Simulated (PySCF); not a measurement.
# C₆H₈O: runs on many settings, part 2 of 2

PySCF 2.14.0. Atoms count from 0.

### Step 5. Shielding tensors: B3LYP/6-31G

What the job is given:

```
{"job": {"kind": "nmr", "xc": "B3LYP", "basis": "6-31G", "pop": true, "grid": 3}, "charge": 0, "multiplicity": 1}
C      3.264376    -0.642906    -0.398959
C      1.974906    -0.469520    -0.266396
C      0.733926    -0.299942    -0.149352
C     -0.560481    -0.120923    -0.004445
C     -1.551748    -0.395562    -1.091538
C     -1.128227     0.440196     1.279445
O     -1.658546     1.738644     1.099581
H      3.947280    -0.421546     0.405550
H      3.690920    -1.015914    -1.316298
H     -2.225995     0.454827    -1.189745
H     -1.055576    -0.581380    -2.040555
H     -2.152300    -1.268304    -0.831144
H     -0.360581     0.440743     2.065757
H     -1.973595    -0.171151     1.609337
H     -0.948774     2.320727     0.806849
```

Level: GIAO B3LYP/6-31G NMR shielding, non-relativistic, gas phase.

Log:

```text
coarse grid: 12568 points
cycle   1  E = -308.4469074945  dE =  1.025e+00  |g| = 6.837e-01  |ddm| = 4.375e+00
cycle   2  E = -308.3483123317  dE =  9.860e-02  |g| = 1.005e+00  |ddm| = 1.677e+00
cycle   3  E = -308.5457852008  dE = -1.975e-01  |g| = 1.165e-01  |ddm| = 1.063e+00
cycle   4  E = -308.5488723779  dE = -3.087e-03  |g| = 4.533e-02  |ddm| = 2.092e-01
cycle   5  E = -308.5492485318  dE = -3.762e-04  |g| = 3.039e-02  |ddm| = 8.901e-02
cycle   6  E = -308.5495322729  dE = -2.837e-04  |g| = 3.111e-03  |ddm| = 3.588e-02
cycle   7  E = -308.5495343752  dE = -2.102e-06  |g| = 1.251e-03  |ddm| = 5.034e-03
final grid: 177256 points
cycle   8  E = -308.4926278695  dE = -1.212e-05  |g| = 5.252e-03  |ddm| = 5.528e-02
cycle   9  E = -308.4926261986  dE =  1.671e-06  |g| = 5.955e-03  |ddm| = 1.247e-02
cycle  10  E = -308.4926354171  dE = -9.219e-06  |g| = 1.057e-03  |ddm| = 6.354e-03
cycle  11  E = -308.4926356819  dE = -2.649e-07  |g| = 1.835e-04  |ddm| = 1.266e-03
cycle  12  E = -308.4926356902  dE = -8.285e-09  |g| = 9.668e-05  |ddm| = 3.307e-04
cycle  13  E = -308.4926356927  dE = -2.536e-09  |g| = 2.796e-05  |ddm| = 1.519e-04
cycle  14  E = -308.4926356930  dE = -2.084e-10  |g| = 3.775e-06  |ddm| = 5.210e-05
converged SCF energy = -308.4926356930

GIAO shielding tensors (ppm)
atom      isotropic    diamagn.    paramagn.     s11        s22        s33       span
  0 C      109.215     274.208    -164.992     47.518     95.307    184.821    137.303
  1 C       33.698     254.299    -220.601      2.356     46.562     52.177     49.821
  2 C       37.635     249.529    -211.894     21.991     33.382     57.531     35.540
  3 C       75.822     269.505    -193.682     22.332     38.549    166.587    144.256
  4 C      174.561     246.902     -72.341    159.172    169.841    194.670     35.498
  5 C      128.694     242.779    -114.085    105.584    128.559    151.939     46.355
  6 O      276.928     391.824    -114.895    234.699    271.906    324.180     89.481
  7 H       27.802      32.665      -4.863     26.177     27.184     30.046      3.869
  8 H       27.780      31.837      -4.057     26.124     27.255     29.961      3.838
  9 H       30.226      29.644       0.582     25.793     30.375     34.512      8.719
 10 H       31.192      30.007       1.186     27.127     30.263     36.188      9.061
 11 H       31.009      29.596       1.412     27.421     28.862     36.742      9.321
 12 H       28.569      30.114      -1.546     24.317     28.640     32.749      8.432
 13 H       28.537      29.808      -1.271     25.606     27.778     32.227      6.621
 14 H       33.325      31.003       2.322     26.351     31.151     42.474     16.122
```

Wall time 18 s (1 thread of Arm Neoverse N1, shared host); peak memory 0.55 GiB.

In short: δ C1 163.2, C2 159.2, C3 121.0, C0 87.6, H7 5.36, H12 4.60 ppm (means over like atoms).

### Step 6. Shielding tensors: KT3/3-21G

Same as in step 5 but for these lines:

```diff
@@ -1,2 +1,2 @@
-{"job": {"kind": "nmr", "xc": "B3LYP", "basis": "6-31G", "pop": true, "grid": 3}, "charge": 0, "multiplicity": 1}
+{"job": {"kind": "nmr", "xc": "KT3", "basis": "3-21G", "pop": false}, "charge": 0, "multiplicity": 1}
 C      3.264376    -0.642906    -0.398959
```

Method: GIAO KT3/3-21G NMR shielding, non-relativistic, gas phase.

Log:

```text
coarse grid: 12568 points
cycle   1  E = -311.5715163153  dE =  7.372e-01  |g| = 7.059e-01  |ddm| = 4.189e+00
cycle   2  E = -311.3096657217  dE =  2.619e-01  |g| = 1.302e+00  |ddm| = 2.277e+00
cycle   3  E = -311.6617278945  dE = -3.521e-01  |g| = 2.120e-01  |ddm| = 1.757e+00
cycle   4  E = -311.6736276332  dE = -1.190e-02  |g| = 6.927e-02  |ddm| = 4.290e-01
cycle   5  E = -311.6736027539  dE =  2.488e-05  |g| = 6.798e-02  |ddm| = 1.523e-01
cycle   6  E = -311.6748747711  dE = -1.272e-03  |g| = 2.179e-02  |ddm| = 1.017e-01
cycle   7  E = -311.6750330001  dE = -1.582e-04  |g| = 6.337e-03  |ddm| = 3.052e-02
cycle   8  E = -311.6750436808  dE = -1.068e-05  |g| = 1.269e-03  |ddm| = 9.073e-03
cycle   9  E = -311.6750440780  dE = -3.972e-07  |g| = 3.213e-04  |ddm| = 2.025e-03
final grid: 121432 points
cycle  10  E = -311.6431988672  dE = -1.329e-04  |g| = 1.471e-02  |ddm| = 6.322e-02
cycle  11  E = -311.6431073361  dE =  9.153e-05  |g| = 2.610e-02  |ddm| = 4.065e-02
cycle  12  E = -311.6432380907  dE = -1.308e-04  |g| = 1.315e-03  |ddm| = 2.833e-02
cycle  13  E = -311.6432384575  dE = -3.668e-07  |g| = 6.473e-04  |ddm| = 2.237e-03
cycle  14  E = -311.6432385512  dE = -9.373e-08  |g| = 3.218e-04  |ddm| = 1.104e-03
cycle  15  E = -311.6432385817  dE = -3.054e-08  |g| = 1.015e-04  |ddm| = 4.753e-04
cycle  16  E = -311.6432385851  dE = -3.373e-09  |g| = 1.263e-05  |ddm| = 1.243e-04
cycle  17  E = -311.6432385852  dE = -3.843e-11  |g| = 4.763e-06  |ddm| = 1.897e-05
converged SCF energy = -311.6432385852

GIAO shielding tensors (ppm)
atom      isotropic    diamagn.    paramagn.     s11        s22        s33       span
  0 C      127.084     255.817    -128.733     76.905    116.121    188.226    111.322
  1 C       64.778     268.463    -203.685     39.418     77.121     77.795     38.376
  2 C       67.759     263.928    -196.170     55.176     61.851     86.250     31.074
  3 C      100.229     247.603    -147.374     59.181     69.834    171.672    112.491
  4 C      183.723     246.875     -63.152    168.953    179.079    203.136     34.183
  5 C      142.265     243.426    -101.161    118.508    142.331    165.956     47.448
  6 O      282.743     387.921    -105.177    250.452    278.628    319.151     68.699
  7 H       28.036      29.797      -1.761     26.299     26.842     30.967      4.668
  8 H       28.027      29.513      -1.487     26.256     26.944     30.880      4.623
  9 H       30.405      30.063       0.342     25.736     30.405     35.073      9.336
 10 H       31.376      30.147       1.229     27.089     30.247     36.794      9.705
 11 H       31.096      30.179       0.917     27.473     28.845     36.969      9.496
 12 H       28.624      29.928      -1.304     23.919     28.790     33.165      9.246
 13 H       28.622      30.317      -1.695     25.361     28.067     32.438      7.077
 14 H       33.825      30.074       3.751     27.175     31.704     42.597     15.422
```

Run time: 15 s. Hardware: 1 thread of Arm Neoverse N1, shared host; peak memory 0.55 GiB.

This run: δ C1 141.5, C2 138.5, C3 106.0, C0 79.2, H7 5.37, H12 4.78 ppm (means over like atoms).

### Step 7. Side by side: NMR shifts

Shifts (ppm) of some atoms, chosen among heavy atoms and hydrogens apart, means over like atoms, with basis size and wall time:

```tsv
run	C1	C2	C3	C0	H12	H14	O6	functions	time
PBE0/6-311G**	179.9	170.9	132.2	94.7	4.42	0.05	52.4	174	43 s
B3LYP/6-31G	163.2	159.2	121.0	87.6	4.60	-0.17	40.9	79	18 s
KT3/3-21G	141.5	138.5	106.0	79.2	4.78	-0.42	36.7	79	15 s
```

### Step 8. Outcome

What follows sums up all 2 parts.

| quantity | value |
| --- | --- |
| lowest singlet (KT2/def2-SVPD) | 3.99 eV (311 nm), f = 0.002 |
| brightest single state of those computed | state 3, 5.35 eV, f = 0.455 |
| lowest triplet | 2.72 eV |
| surface potential, least and greatest | -1.28 V and 1.83 V |
| 13C shifts against TMS (PBE0/6-311G**) | 179.9, 170.9, 132.2, 94.7, 71.6, 22.8 ppm |
| 1H shifts against TMS (PBE0/6-311G**, means over atoms taken as alike) | 5.33, 4.42, 2.25, 0.05 ppm |
| 17O shifts against H2O (PBE0/6-311G**) | 52.4 ppm |
| range of the shift of C1 | 141.5 to 179.9 ppm |
| property runs in this session | 5, of which 0 failed and 1 gave unsound results |

Single values in the summary come from the first run of each kind that ended normally (KT2/def2-SVPD; PBE0/6-311G**), which need not be the best level. The first singlet state (HOMO−1→LUMO 0.97) lies at 3.99 eV and is weak; of the 6 states computed, the strongest absorption comes from state 3 at 5.35 eV. The lowest triplet lies 1.27 eV below the lowest singlet. By nearest atom (KT2/def2-SVPD), the HOMO sits on C0, C3 about 26 % each; C2 16 % and the LUMO on C0, C3 about 24 % each; C1, C2 about 14 % each. At PBE0/6-311G**: The widest tensor belongs to C3: span 165 ppm, with a paramagnetic part of -207 ppm. Across the 3 runs the shift of C1 moves most, between 141.5 (KT3/3-21G) and 179.9 ppm (PBE0/6-311G**).
